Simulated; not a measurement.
From input file to script: GeH2O, SMILES [OH][GeH] in the program.

```yaml
crystal:
  periodic: [false, false, false]
  atoms:
    - { symbol: O, position_ang: [-0.1038, -0.7995, 0.6077] }
    - { symbol: Ge, position_ang: [0.328, 0.5436, -0.5331] }
    - { symbol: H, position_ang: [0.6289, -1.3076, 0.6848] }
    - { symbol: H, position_ang: [-0.7976, 1.5032, -0.7797] }
basis:
  gaussian:
    orbitals: def2-SVP
correlation:
  active_space:
    window:
      electrons: 6
      orbitals: 6
```

`run_cas.py`
```python
'''Active-space calculation on GeH2O.'''

import dft as az

GEOMETRY = '''
O    -0.10380   -0.79950    0.60770
Ge    0.32800    0.54360   -0.53310
H     0.62890   -1.30760    0.68480
H    -0.79760    1.50320   -0.77970
'''

geh2o = az.Crystal.molecule()
for line in GEOMETRY.strip().splitlines():
    symbol, *xyz = line.split()
    geh2o = geh2o.atom(symbol, [float(v) for v in xyz])

setup = (
    geh2o.calculation()
    .basis(gaussian='def2-SVP')  # the orbital basis, by name
    .correlation(active_electrons=6, active_orbitals=6)
)
for method in [None]:
    r = (setup if method is None else setup.correlation(method)).run().report
    space = r['configurations']
    state = space['states'][0]
    print(method or 'casscf', f'total {r["free_energy_ev"] / 27.211386246:.6f} Ha, active-space state {state["energy"]["hartree"]:.6f} Ha, mean field {r["reference_energy_ev"] / 27.211386246:.6f} Ha')
    print('  determinants', state['n_determinants'], ' natural occupations', [round(n, 3) for n in space['natural_occupations']])
```

Running `python run_cas.py` prints:
```text
casscf total -2151.133902 Ha, active-space state -2151.133902 Ha, mean field -2151.040063 Ha
  determinants 400  natural occupations [1.979, 1.974, 1.974, 0.026, 0.026, 0.021]
```

What to keep in mind:
- Total energies depend on the basis set; only differences at equal settings carry meaning.
- The geometry is a force-field or estimated start, not a minimum of this method, and the basis set is short of its limit. The active space starts as a window about the frontier orbitals and is then optimised, not chosen by chemistry.

(Lines on the test bed's own set-up are left out of the output.)

Cost: of two timed runs behind this (inputs of 4 atoms), the shorter took 3.4 s of wall time and the longer 3.8 s, on one thread of Arm Neoverse V2. The hosts were shared, so the times are rough. The program was a development build.
